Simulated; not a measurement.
**Ionisation of Ra: one atom, several choices of relativity**

The task here is to estimate one member of a computed series from the others.

Method: Kohn-Sham, PBE, spin-unpolarised, spherical densities. Code: a radial shooting solver on a logarithmic mesh, Libxc functionals.

2 further runs of the same task are left out: 2 set aside as unsound or not needed.

## Starting point

* element: radium (Z = 88)
* charge: 0
* electrons: 88
* configuration: [Rn] 7s2
* ion: Ra⁺, [Rn] 7s1
* choices: non-relativistic; scalar-relativistic; Dirac, 2j+1 shares; scalar-relativistic, finite nucleus; Dirac, 2j+1 shares, finite nucleus; Dirac, c × 1.5; Dirac, c × 1.25

Outer shells as boxes (Hund's rule):

Ra
```
[Rn] core
7s [↑↓]
```

Ra⁺
```
[Rn] core
7s [↑ ]
```

The first run:

Settings of this run:

```text
Z 88
configuration [Rn] 7s2
relativity non-relativistic
functional pbe,pbe
spin unpolarised
nucleus point
```

Steps of the session up to this table: non-relativistic: Ra.

One table of the session follows, with a row left open; its other results are not shown here.

It belongs to the step «non-relativistic: Ra». Radial moments (bohr):

```
level     <r>  outermost maximum (interpolated)  90 % within  nodes
   4d  0.3874                             0.354        0.572      1
   4f  0.3806                             0.304        0.592      0
   5s  0.8206                             0.773         1.16      4
   5p  0.8626                             0.801         1.23      3
   5d  0.9847                             0.878         1.44      2
   6s   1.880                              1.71         2.68      5
   6p       ?                                 ?            ?      ?
   7s   5.225                              4.59         7.57      6
```

Estimate the missing values for 6p.

The run gave: <r>: 2.143; outermost maximum (interpolated): 1.90; 90 % within: 3.10; nodes: 4. In the column «<r>» it lies between 6s (1.880) and 7s (5.225).

Caveats from the session: Spin polarisation and multiplet splitting of open shells are left out at every level.

Run times: 14 timed runs behind this took 0.13 to 0.23 s of wall time each (median 0.2 s), on one thread (processor not recorded).
